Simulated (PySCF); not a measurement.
# IrBr6−: ligand-field states, part 2 of 2

PySCF 2.14.0. Atoms count from 0. Earlier steps stand in the parts before.

## (5) Ligand-field states: state-averaged CASSCF (axial bond length × 1.05) in water

What the job is given:

```
{"job": {"kind": "lf", "basis": {"metal": "x2c-TZVPall", "ligand": "x2c-SVPall"}, "nevpt": true, "solvent": "water", "reuse": true}, "charge": -1, "metal": "Ir", "open_shell": "d4"}
Ir     0.000000     0.000000     0.000000
Br     0.000000     0.000000     2.551500
Br     0.000000     0.000000    -2.551500
Br     2.430000     0.000000     0.000000
Br    -2.430000     0.000000     0.000000
Br     0.000000     2.430000     0.000000
Br    -0.000000    -2.430000     0.000000
```

With the program's defaults for keys left out, this is: state-averaged CASSCF of the metal d shell, SC-NEVPT2 on the averaged canonical orbitals, state-interaction spin-orbit coupling.

Standard output:

```text
basis functions 273, electrons 288, active (4e, 5o)
start from the orbitals of the previous structure
stage 1: DIIS on the effective Fock matrix, level shift 0.30
cycle   1  E = -33446.2402662964  dE = -3.345e+04  max|g| = 3.965e+01
cycle   2  E = -33449.5465691228  dE = -3.306e+00  max|g| = 3.804e-01
cycle   3  E = -33450.1016128248  dE = -5.550e-01  max|g| = 5.631e-01
cycle   4  E = -33450.0631460269  dE =  3.847e-02  max|g| = 2.344e-01
cycle   5  E = -33450.3101994770  dE = -2.471e-01  max|g| = 4.183e-01
cycle   6  E = -33450.5153578157  dE = -2.052e-01  max|g| = 1.649e-01
cycle   7  E = -33450.5399487867  dE = -2.459e-02  max|g| = 9.904e-02
cycle   8  E = -33450.5479799677  dE = -8.031e-03  max|g| = 8.201e-02
cycle   9  E = -33450.5502002941  dE = -2.220e-03  max|g| = 7.641e-02
cycle  10  E = -33450.5514822494  dE = -1.282e-03  max|g| = 6.271e-02
cycle  11  E = -33450.5522292863  dE = -7.470e-04  max|g| = 5.246e-02
cycle  12  E = -33450.5529722308  dE = -7.429e-04  max|g| = 3.459e-02
cycle  13  E = -33450.5533238842  dE = -3.517e-04  max|g| = 2.381e-02
cycle  14  E = -33450.5535234939  dE = -1.996e-04  max|g| = 1.790e-02
cycle  15  E = -33450.5536605249  dE = -1.370e-04  max|g| = 1.113e-02
stage 2: quasi-Newton rotations from the point of smallest gradient
cycle  17  E = -33450.5537349258  dE = -7.440e-05  max|g| = 6.384e-03
cycle  18  E = -33450.5537679643  dE = -3.304e-05  max|g| = 4.177e-03
cycle  19  E = -33450.5538050895  dE = -3.713e-05  max|g| = 1.071e-03
cycle  20  E = -33450.5538086877  dE = -3.598e-06  max|g| = 4.531e-04
cycle  21  E = -33450.5538102223  dE = -1.535e-06  max|g| = 2.897e-04
cycle  22  E = -33450.5538105258  dE = -3.034e-07  max|g| = 7.187e-05
cycle  23  E = -33450.5538105551  dE = -2.931e-08  max|g| = 3.550e-05
cycle  24  E = -33450.5538105633  dE = -8.185e-09  max|g| = 1.395e-05
cycle  25  E = -33450.5538105638  dE = -5.239e-10  max|g| = 5.307e-06
converged average energy = -33450.5538105638

 mult deg   label        CASSCF/cm-1   NEVPT2/cm-1
   3   1   3A2g                0.0           0.0
   3   2   3Eg              -455.9         214.5
   1   1   1B2g             5356.7        5345.3
   1   2   1Eg              5183.2        5732.6
   1   1   1B1g             8047.6        5991.1
   1   1   1A1g             5692.8        6449.4
   1   1   1A1g            14376.3       12671.2
   5   1   5B1g            15697.8       20102.6
   5   1   5A1g            19872.7       23364.7
   3   1   3B1g            23246.6       26358.2
   3   3   3T2g            25937.6       28967.2
   3   1   3A2g            26780.9       29079.3
   3   1   3B1g            26902.3       29842.7
   3   1   3A1g            28194.5       30300.3
   3   1   3B2g            29050.2       31475.5
   1   2   1Eg             29422.7       31735.9
   3   2   3Eg             29161.3       32258.7
   1   1   1B1g            29653.8       32320.1
   1   1   1A2g            31216.2       32716.2
   3   1   3B1g            30932.5       32882.7
   3   1   3A1g            31076.2       32945.2
   1   1   1A1g            31189.6       33143.7
   1   1   1B2g            32685.3       34480.6
   1   2   1Eg             33054.0       35427.2
   1   1   1B1g            34035.1       35543.6
   3   2   3Eg             35458.4       35550.9
   3   1   3B2g            38490.8       36258.5
   1   1   1A1g            36941.2       37242.0
   3   2   3Eg             39631.1       38179.5
   3   1   3A2g            40456.0       38501.5
   1   2   1Eg             39865.5       38942.0
   1   1   1B2g            42507.0       39548.1
   1   1   1A2g            44023.0       41036.6
   1   2   1Eg             44245.5       41785.7
   5   2   5Eg             48221.8       52034.4
   5   1   5B2g            47977.3       52482.8
   3   2   3Eg             55095.6       56311.0
   3   2   3Eg             56145.5       57749.0
   3   1   3B2g            55896.9       58026.9
   3   2   3Eg             59777.3       58661.0
   3   1   3B2g            59037.1       58935.2
   1   1   1A1g            59202.7       59227.7
   3   2   3Eg             59031.4       59459.1
   3   1   3B1g            58866.9       59635.1
   3   1   3A2g            57795.4       59664.5
   1   2   1Eg             59225.5       60217.6
   3   1   3A1g            60343.1       60310.3
   3   1   3A2g            60549.5       60386.1
   1   1   1B2g            59725.2       61048.5
   1   2   1Eg             62417.7       61221.9
   1   1   1A1g            62288.8       62294.4
   1   1   1B1g            62287.3       62540.0
   3   1   3A2g            67286.6       62907.3
   1   1   1A2g            64911.4       63286.7
   1   2   1Eg             66138.6       63414.9
   1   1   1B2g            66457.6       64726.9
   1   1   1B1g            68259.6       65236.2
   3   1   3B1g            69080.3       65395.1
   1   1   1B1g            70056.1       65573.2
   3   2   3Eg             71407.7       65598.2

spin-orbit levels / cm-1
      0.00  x1  3Eg 0.58 3A2g 0.29 1A1g 0.08
   3405.09  x2  3A2g 0.53 3Eg 0.44
   3617.97  x1  3Eg 0.97
   5539.58  x1  3Eg 0.75 1B2g 0.23
   5700.45  x2  3Eg 0.44 3A2g 0.34 1Eg 0.20
   5772.38  x1  3Eg 0.80 1B1g 0.17
   5935.75  x1  3A2g 0.57 3Eg 0.26 1A1g 0.15
  11832.46  x1  1B2g 0.74 3Eg 0.23
  12065.98  x2  1Eg 0.77 3A2g 0.11 3Eg 0.10
  12241.31  x1  1B1g 0.80 3Eg 0.18
  12587.00  x1  1A1g 0.82 3A2g 0.08 3Eg 0.07
  19242.42  x1  1A1g 0.87 3Eg 0.06 3A2g 0.03
  24741.91  x1  5B1g 0.87 3T2g 0.05 3Eg 0.04
  24767.33  x1  5B1g 0.88 3T2g 0.04 3Eg 0.04
  24813.08  x2  5B1g 0.91
  24840.67  x1  5B1g 0.92
  27891.65  x1  5A1g 0.90 3Eg 0.05
  27894.38  x1  5A1g 0.90 3Eg 0.05
  27923.49  x2  5A1g 0.87
  27942.68  x1  5A1g 0.86
  29858.25  x2  3B1g 0.61 3T2g 0.16 3A2g 0.04
  30783.53  x1  3B1g 0.79 3B1g 0.05 3Eg 0.05
  32473.03  x1  3T2g 0.80 5B1g 0.07 1A2g 0.04
  32593.48  x1  3T2g 0.52 3A2g 0.30 5B1g 0.06
  32891.58  x2  3T2g 0.37 3A2g 0.24 3B1g 0.23
  32951.21  x1  3A1g 0.45 3Eg 0.22 3T2g 0.11
  33742.87  x1  3T2g 0.56 3B2g 0.25 3Eg 0.05
  33885.31  x2  3A1g 0.29 3B2g 0.19 3B1g 0.16
  34118.90  x1  3B1g 0.45 3T2g 0.20 3B1g 0.13
  34428.55  x2  3T2g 0.33 3A1g 0.24 3B1g 0.08
```

Wall time 2.4 min (1 thread of Arm Neoverse V1, shared host); peak memory 0.64 GiB.

Warnings kept with the result: an active orbital is not mainly the metal shell; spin Hamiltonian not valid, low-lying orbital states.

An active orbital is only 47 % metal, under the run's own bar for a metal shell, so levels, ζ, ground spin and magnetism of this run may not be those of the metal's shell and are not read here.

## (6) Ligand-field states: state-averaged CASSCF (axial bond length × 1.1) in water

Settings changed since step 5:

```diff
@@ -2,4 +2,4 @@
 Ir     0.000000     0.000000     0.000000
-Br     0.000000     0.000000     2.551500
-Br     0.000000     0.000000    -2.551500
+Br     0.000000     0.000000     2.673000
+Br     0.000000     0.000000    -2.673000
 Br     2.430000     0.000000     0.000000
```

With the program's defaults for keys left out, this is: state-averaged CASSCF of the metal d shell, SC-NEVPT2 on the averaged canonical orbitals, state-interaction spin-orbit coupling.

Standard output:

```text
basis functions 273, electrons 288, active (4e, 5o)
start from the orbitals of the previous structure
stage 1: DIIS on the effective Fock matrix, level shift 0.30
cycle   1  E = -33449.8449803771  dE = -3.345e+04  max|g| = 1.817e+01
cycle   2  E = -33450.0986063415  dE = -2.536e-01  max|g| = 1.970e-01
cycle   3  E = -33450.1829290891  dE = -8.432e-02  max|g| = 1.311e-01
cycle   4  E = -33449.7964469002  dE =  3.865e-01  max|g| = 9.783e-02
cycle   5  E = -33449.7489373533  dE =  4.751e-02  max|g| = 1.981e-01
cycle   6  E = -33449.9350932829  dE = -1.862e-01  max|g| = 2.910e-01
cycle   7  E = -33450.0985483002  dE = -1.635e-01  max|g| = 2.055e-01
cycle   8  E = -33450.3166020766  dE = -2.181e-01  max|g| = 4.779e-01
cycle   9  E = -33450.3819277181  dE = -6.533e-02  max|g| = 4.212e-01
cycle  10  E = -33450.3617302993  dE =  2.020e-02  max|g| = 3.739e-01
cycle  11  E = -33450.2824239322  dE =  7.931e-02  max|g| = 3.597e-01
cycle  12  E = -33450.1426408730  dE =  1.398e-01  max|g| = 4.461e-01
cycle  13  E = -33450.0206056891  dE =  1.220e-01  max|g| = 4.868e-01
cycle  14  E = -33449.9458964155  dE =  7.471e-02  max|g| = 5.473e-01
cycle  15  E = -33449.9365261316  dE =  9.370e-03  max|g| = 6.236e-01
stage 2: quasi-Newton rotations from the point of smallest gradient
cycle  17  E = -33449.9230172703  dE = -1.266e-01  max|g| = 2.890e-01
cycle  18  E = -33450.0885091415  dE = -1.655e-01  max|g| = 3.405e-01
cycle  20  E = -33450.3073731450  dE = -2.189e-01  max|g| = 4.142e-01
cycle  21  E = -33450.4438508473  dE = -1.365e-01  max|g| = 2.454e-01
cycle  23  E = -33450.4722097071  dE = -2.836e-02  max|g| = 3.236e-01
cycle  24  E = -33450.5498387733  dE = -7.763e-02  max|g| = 5.734e-02
cycle  26  E = -33450.5579303513  dE = -8.092e-03  max|g| = 2.177e-02
cycle  27  E = -33450.5590293897  dE = -1.099e-03  max|g| = 1.121e-02
cycle  29  E = -33450.5591752301  dE = -1.458e-04  max|g| = 7.832e-03
cycle  30  E = -33450.5592731716  dE = -9.794e-05  max|g| = 3.140e-03
cycle  31  E = -33450.5592860286  dE = -1.286e-05  max|g| = 7.986e-04
cycle  32  E = -33450.5592893326  dE = -3.304e-06  max|g| = 3.471e-04
cycle  33  E = -33450.5592900055  dE = -6.728e-07  max|g| = 1.997e-04
cycle  34  E = -33450.5592901794  dE = -1.739e-07  max|g| = 9.050e-05
cycle  35  E = -33450.5592902278  dE = -4.833e-08  max|g| = 6.118e-05
cycle  36  E = -33450.5592902326  dE = -4.860e-09  max|g| = 1.418e-05
cycle  37  E = -33450.5592902329  dE = -2.765e-10  max|g| = 4.039e-06
converged average energy = -33450.5592902329

 mult deg   label        CASSCF/cm-1   NEVPT2/cm-1
   3   1   3A2g                0.0           0.0
   3   2   3Eg              -558.2        1125.7
   1   1   1B2g             5090.4        5080.9
   1   1   1B1g             8916.7        5780.5
   1   2   1Eg              5070.0        6566.2
   1   1   1A1g             5224.0        8018.2
   1   1   1A1g            14454.9       12709.8
   5   1   5B1g            11218.7       17111.7
   3   1   3B1g            18505.6       23017.3
   5   1   5A1g            19408.5       23508.4
   3   2   3Eg             21752.2       25056.9
   3   1   3A1g            21321.9       26065.6
   3   1   3A2g            23508.1       26093.0
   3   1   3B1g            22298.0       26711.2
   1   2   1Eg             25110.3       27813.1
   1   1   1B1g            25152.5       29073.9
   1   1   1A1g            26614.9       29461.1
   3   1   3B2g            26895.7       29519.2
   1   1   1A2g            27807.5       29577.8
   3   1   3A1g            27673.8       30294.4
   3   2   3Eg             27638.6       31916.4
   3   1   3B1g            30212.7       32635.7
   1   1   1B2g            30776.7       32761.2
   3   1   3A1g            30641.1       32983.2
   3   2   3Eg             32121.2       33843.2
   1   2   1Eg             30913.0       34420.2
   3   1   3B2g            37234.1       34934.7
   1   1   1B1g            33313.6       35313.5
   1   1   1A1g            36415.8       37159.4
   3   2   3Eg             38869.2       37487.2
   1   2   1Eg             37105.4       37687.8
   1   1   1B2g            40747.8       37806.7
   3   1   3A2g            40241.6       38244.4
   1   1   1A2g            43747.9       40630.5
   1   2   1Eg             43603.9       41104.1
   5   2   5Eg             43797.4       48035.3
   5   1   5B2g            43590.0       49445.5
   3   2   3Eg             48933.4       50595.7
   1   1   1A1g            52615.4       52497.7
   3   2   3Eg             51637.5       53640.7
   3   1   3B2g            51356.9       54491.3
   3   2   3Eg             54336.0       54662.0
   3   2   3Eg             54940.2       54898.8
   3   1   3B1g            54080.8       55193.0
   1   2   1Eg             54045.2       55392.6
   3   1   3B2g            54137.7       55601.9
   3   1   3A2g            56282.7       55847.0
   3   1   3A2g            53362.6       55970.5
   1   2   1Eg             56709.3       56089.4
   3   1   3A1g            56878.1       57105.3
   1   1   1B2g            55295.7       57584.6
   1   1   1B1g            57522.3       57983.5
   1   1   1A1g            58136.3       58755.9
   1   2   1Eg             61281.0       59080.3
   1   1   1A2g            59644.7       59312.8
   1   1   1B1g            64042.7       60091.7
   1   1   1B2g            62540.2       60238.1
   3   1   3B1g            65019.4       61667.1
   3   1   3A2g            63382.4       61880.1
   1   1   1B1g            66296.8       63630.7

spin-orbit levels / cm-1
      0.00  x1  3Eg 0.53 3A2g 0.34 1A1g 0.09
   3192.87  x2  3A2g 0.67 3Eg 0.30
   4009.99  x1  3Eg 0.96
   5528.25  x1  3Eg 0.67 1B2g 0.30
   5823.35  x2  3Eg 0.58 3A2g 0.22 1Eg 0.18
   5845.71  x1  3Eg 0.75 1B1g 0.22
   5903.56  x1  3A2g 0.55 3Eg 0.30 1A1g 0.11
  11335.10  x1  1B2g 0.66 3Eg 0.31
  11701.25  x1  1B1g 0.75 3Eg 0.23
  12236.51  x2  1Eg 0.78 3Eg 0.10 3A2g 0.09
  13417.82  x1  1A1g 0.84 3Eg 0.06 3A2g 0.06
  18701.58  x1  1A1g 0.84 3Eg 0.08
  21320.67  x1  5B1g 0.86 3Eg 0.05
  21366.36  x1  5B1g 0.87 3Eg 0.04
  21415.71  x2  5B1g 0.91
  21448.78  x1  5B1g 0.92 3B2g 0.03
  26131.39  x2  3B1g 0.62 3Eg 0.13 1Eg 0.05
  27065.54  x1  3B1g 0.83 1B2g 0.04 3B1g 0.04
  27363.86  x1  5A1g 0.84 3Eg 0.06 3Eg 0.05
  27378.37  x1  5A1g 0.86 3Eg 0.06 3Eg 0.04
  27441.42  x2  5A1g 0.83 3A2g 0.05
  27461.73  x1  5A1g 0.81 3A2g 0.07
  28526.31  x1  3Eg 0.67 3A1g 0.18 5B1g 0.07
  28768.00  x1  3Eg 0.65 3A2g 0.17 5B1g 0.06
  29255.59  x2  3Eg 0.36 3B1g 0.28 3A2g 0.15
  29868.95  x1  3Eg 0.70 3B2g 0.14 5A1g 0.06
  30313.48  x1  3Eg 0.67 3B1g 0.09 1B2g 0.07
  30444.84  x2  3Eg 0.23 3B1g 0.21 3B2g 0.16
  30908.97  x1  3B1g 0.74 3Eg 0.16 3B1g 0.06
  31075.27  x2  3A1g 0.58 3A2g 0.22 3B1g 0.15
```

Run time: 3.3 min. Hardware: 1 thread of Arm Neoverse V1, shared host; peak memory 0.68 GiB.

Warnings kept with the result: an active orbital is not mainly the metal shell; spin Hamiltonian not valid, low-lying orbital states.

An active orbital is only 46 % metal, under the run's own bar for a metal shell, so levels, ζ, ground spin and magnetism of this run may not be those of the metal's shell and are not read here.

## (7) Ligand-field states: state-averaged CASSCF (axial bond length × 1.2) in water

Settings changed since step 6:

```diff
@@ -2,4 +2,4 @@
 Ir     0.000000     0.000000     0.000000
-Br     0.000000     0.000000     2.673000
-Br     0.000000     0.000000    -2.673000
+Br     0.000000     0.000000     2.916000
+Br     0.000000     0.000000    -2.916000
 Br     2.430000     0.000000     0.000000
```

Level: state-averaged CASSCF of the metal d shell, SC-NEVPT2 on the averaged canonical orbitals, state-interaction spin-orbit coupling.

Standard output:

```text
basis functions 273, electrons 288, active (4e, 5o)
start from the orbitals of the previous structure
stage 1: DIIS on the effective Fock matrix, level shift 0.30
cycle   1  E = -33449.2478687716  dE = -3.345e+04  max|g| = 1.547e+01
cycle   2  E = -33450.0390365881  dE = -7.912e-01  max|g| = 2.791e-01
cycle   3  E = -33450.4638223462  dE = -4.248e-01  max|g| = 3.256e-01
cycle   4  E = -33450.1934294093  dE =  2.704e-01  max|g| = 1.553e-01
cycle   5  E = -33450.2097324033  dE = -1.630e-02  max|g| = 1.254e-01
cycle   6  E = -33450.2285466797  dE = -1.881e-02  max|g| = 5.946e-02
cycle   7  E = -33450.2342773415  dE = -5.731e-03  max|g| = 2.766e-02
cycle   8  E = -33450.2353798627  dE = -1.103e-03  max|g| = 1.624e-02
cycle   9  E = -33450.2358216006  dE = -4.417e-04  max|g| = 1.087e-02
cycle  10  E = -33450.2361919635  dE = -3.704e-04  max|g| = 8.760e-03
...
cycle  29  E = -33450.5393092328  dE = -4.556e-03  max|g| = 8.146e-02
cycle  30  E = -33450.5511147257  dE = -1.181e-02  max|g| = 1.206e-02
cycle  31  E = -33450.5520892288  dE = -9.745e-04  max|g| = 5.996e-03
cycle  32  E = -33450.5526367445  dE = -5.475e-04  max|g| = 5.194e-03
cycle  33  E = -33450.5526987161  dE = -6.197e-05  max|g| = 1.270e-03
cycle  34  E = -33450.5527064242  dE = -7.708e-06  max|g| = 4.448e-04
cycle  35  E = -33450.5527069977  dE = -5.736e-07  max|g| = 1.566e-04
cycle  36  E = -33450.5527070893  dE = -9.154e-08  max|g| = 5.349e-05
cycle  37  E = -33450.5527071054  dE = -1.615e-08  max|g| = 2.689e-05
cycle  38  E = -33450.5527071092  dE = -3.805e-09  max|g| = 1.142e-05
cycle  39  E = -33450.5527071096  dE = -4.147e-10  max|g| = 3.083e-06
converged average energy = -33450.5527071096

 mult deg   label        CASSCF/cm-1   NEVPT2/cm-1
   3   1   3A2g                0.0           0.0
   3   2   3Eg              -636.7        2852.2
   1   1   1B2g             4598.7        4625.9
   1   1   1B1g             9633.9        5785.8
   1   2   1Eg              4821.8        8075.5
   1   1   1A1g             5082.6       10764.9
   5   1   5B1g             3156.8       12015.8
   1   1   1A1g            12814.5       14739.5
   3   1   3B1g             9940.6       17166.8
   3   2   3Eg             13912.2       18379.8
   3   1   3A1g            12692.6       20129.2
   1   1   1A1g            19451.3       20659.9
   3   1   3A2g            16837.4       20715.2
   1   2   1Eg             17051.9       20778.1
   3   1   3B1g            13806.3       21105.4
   1   1   1B1g            16966.8       22738.1
   1   1   1A2g            20732.3       23768.4
   5   1   5A1g            18862.3       23879.9
   3   1   3B2g            20940.6       24439.6
   3   2   3Eg             21116.2       27289.5
   1   1   1B2g            24758.5       27524.3
   1   2   1Eg             24156.4       29556.9
   3   1   3A1g            27083.0       30636.6
   3   1   3B1g            29088.3       32379.3
   3   1   3A1g            29882.8       33109.9
   3   1   3B2g            35720.5       34177.8
   3   2   3Eg             30314.7       34441.1
   1   1   1B1g            32203.1       35109.0
   1   1   1B2g            38841.9       36758.4
   3   2   3Eg             37783.2       36839.1
   1   1   1A1g            35526.9       37115.8
   1   2   1Eg             35368.0       38097.4
   3   1   3A2g            39037.2       38642.1
   3   2   3Eg             36553.4       39096.0
   1   1   1A1g            39488.3       39867.9
   1   1   1A2g            42665.0       40440.6
   5   2   5Eg             35604.9       41060.7
   1   2   1Eg             42089.9       41926.1
   1   2   1Eg             42959.4       42371.0
   5   1   5B2g            35669.1       43940.4
   3   1   3A2g            43317.5       44602.6
   3   2   3Eg             44835.5       46089.6
   3   2   3Eg             43259.6       46189.8
   3   1   3B1g            45520.9       47204.8
   3   1   3B2g            43103.2       47731.0
   3   2   3Eg             46326.2       48137.2
   1   2   1Eg             47117.7       48174.2
   3   1   3A2g            45963.5       48432.0
   1   1   1B1g            47982.5       48879.1
   1   1   1B2g            50522.3       48984.6
   3   1   3B2g            45362.0       49532.4
   1   1   1B2g            46550.9       50087.4
   1   1   1B1g            53088.8       50089.0
   1   2   1Eg             51703.0       51154.5
   3   1   3A1g            49885.7       51155.5
   1   1   1A1g            49814.3       51338.2
   1   1   1A2g            50363.5       51756.8
   1   1   1A1g            62419.9       54729.3
   3   1   3B1g            57181.7       54845.0
   1   1   1B1g            61054.2       57916.2

spin-orbit levels / cm-1
      0.00  x1  3A2g 0.45 3Eg 0.42 1A1g 0.06
   2480.82  x1  3A2g 0.81 3Eg 0.14
   2480.86  x1  3A2g 0.81 3Eg 0.14
   4499.76  x1  3Eg 0.92 5B1g 0.06
   5228.45  x1  3Eg 0.49 1B2g 0.48
   5595.42  x1  3A2g 0.47 3Eg 0.39 1A1g 0.08
   6000.81  x1  3Eg 0.64 1B1g 0.31
   6059.53  x1  3Eg 0.70 1Eg 0.14 3A2g 0.10
   6059.69  x1  3Eg 0.70 1Eg 0.14 3A2g 0.10
  10544.74  x1  3Eg 0.49 1B2g 0.47
  10838.25  x1  1B1g 0.64 3Eg 0.31
  12370.78  x1  1Eg 0.78 3Eg 0.09 3A2g 0.07
  12370.86  x1  1Eg 0.78 3Eg 0.09 3A2g 0.07
  14246.35  x1  1A1g 0.62 5B1g 0.18 3Eg 0.12
  15319.98  x1  5B1g 0.79 3Eg 0.07 3Eg 0.05
  15415.83  x1  5B1g 0.86 3Eg 0.04 3B2g 0.03
  15415.84  x1  5B1g 0.86 3Eg 0.04 3B2g 0.03
  15452.69  x1  5B1g 0.89 3B2g 0.04 3Eg 0.03
  15696.46  x1  5B1g 0.62 1A1g 0.18 3Eg 0.10
  18487.14  x1  1A1g 0.64 3Eg 0.10 5B1g 0.06
  19173.81  x1  3B1g 0.55 3Eg 0.18 1Eg 0.06
  19173.83  x1  3B1g 0.55 3Eg 0.18 1Eg 0.06
  20217.56  x1  3B1g 0.84 1B2g 0.05 3Eg 0.04
  21146.36  x1  3Eg 0.73 3A1g 0.11 5B1g 0.09
  22095.33  x1  3Eg 0.50 3B1g 0.34 3A1g 0.06
  22095.42  x1  3Eg 0.50 3B1g 0.34 3A1g 0.06
  22252.14  x1  3Eg 0.55 1A1g 0.20 3A2g 0.12
  22298.94  x1  3Eg 0.82 3B2g 0.09
  22755.76  x1  3Eg 0.84 1B2g 0.06 3Eg 0.03
  23307.06  x1  1Eg 0.22 3A1g 0.22 3Eg 0.17
```

Wall time 3.4 min (1 thread of Arm Neoverse V1, shared host); peak memory 0.68 GiB.

Warnings kept with the result: an active orbital is not mainly the metal shell; spin Hamiltonian not valid, low-lying orbital states.

An active orbital is only 44 % metal, under the run's own bar for a metal shell, so levels, ζ, ground spin and magnetism of this run may not be those of the metal's shell and are not read here.

## (8) Results

This closing draws on all 2 parts.

| quantity | value |
| --- | --- |
| ligand-field states | no level gives a usable value |

What this shows: Steps 2, 3, 4, 5, 6, 7 are set aside: its active space failed the test for the metal's shell.
